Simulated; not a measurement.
# InN3H6: geometry optimisation

The runs use an electronic-structure code; RHF/def2-SVPD.

### Step 1. Where the work starts

SMILES `[NH2][In]([NH2])[NH2]`, 10 atoms, charge 0, spin multiplicity 1.

Atoms are counted from 1 here; the program's logs count them from 0.

Bond lengths: N1–In2 2.067 Å, N1–H5 1.024 Å, N1–H6 1.024 Å, In2–N3 2.067 Å, In2–N4 2.067 Å, N3–H7 1.024 Å, N3–H8 1.024 Å, N4–H9 1.024 Å, N4–H10 1.024 Å. Angles: In2–N1–H5 115.2°, In2–N1–H6 115.7°, H5–N1–H6 107.9°, N1–In2–N3 119.7°, N1–In2–N4 120.2°, N3–In2–N4 119.7°, In2–N3–H7 115.5°, In2–N3–H8 115.5°, H7–N3–H8 108.0°, In2–N4–H9 115.2°, In2–N4–H10 115.7°, H9–N4–H10 107.9°.

Coordinates:

```
atom     x (Å)     y (Å)     z (Å)
  N1  -1.86540   0.63190  -0.64007
 In2  -0.00471   0.00417   0.00623
  N3   0.54253  -1.97628  -0.21597
  N4   1.21752   1.29085   1.06680
  H5  -2.26905   0.08281  -1.40482
  H6  -1.93757   1.62215  -0.89114
  H7   1.19315  -2.33579   0.48842
  H8  -0.23193  -2.64099  -0.30043
  H9   2.21068   1.04024   1.07581
 H10   1.14477   2.28093   0.81517
```

### Step 2. Relaxation

input.yaml reads:

```yaml
crystal:
  periodic: [false, false, false]
  atoms:
    - { symbol: "N", position_ang: [-1.865403, 0.631901, -0.64007] }
    - { symbol: In, position_ang: [-0.004713, 0.004175, 0.006232] }
    - { symbol: "N", position_ang: [0.542528, -1.976279, -0.21597] }
    - { symbol: "N", position_ang: [1.217523, 1.290853, 1.0668] }
    - { symbol: H, position_ang: [-2.269052, 0.082814, -1.404817] }
    - { symbol: H, position_ang: [-1.937568, 1.622147, -0.891143] }
    - { symbol: H, position_ang: [1.193154, -2.335794, 0.488419] }
    - { symbol: H, position_ang: [-0.231934, -2.640993, -0.30043] }
    - { symbol: H, position_ang: [2.210683, 1.040241, 1.075807] }
    - { symbol: H, position_ang: [1.144771, 2.280927, 0.815173] }
basis:
  gaussian: { orbitals: def2-SVPD }
hamiltonian:
  xc: hf
output:
  forces: true
relax:
  f_tol: 0.003
  max_steps: 120
```

On the command line:

```sh
> dft run input.yaml --threads 1 --pin off --max-ram 2560MiB --backend cpu --events-out ev --progress --plain --runs-dir out
```

**Question.** How long does this run take on 1 thread of Arm Neoverse V2, shared host, and how much memory does it need?

About 50 s, with a peak of 0.35 GiB.
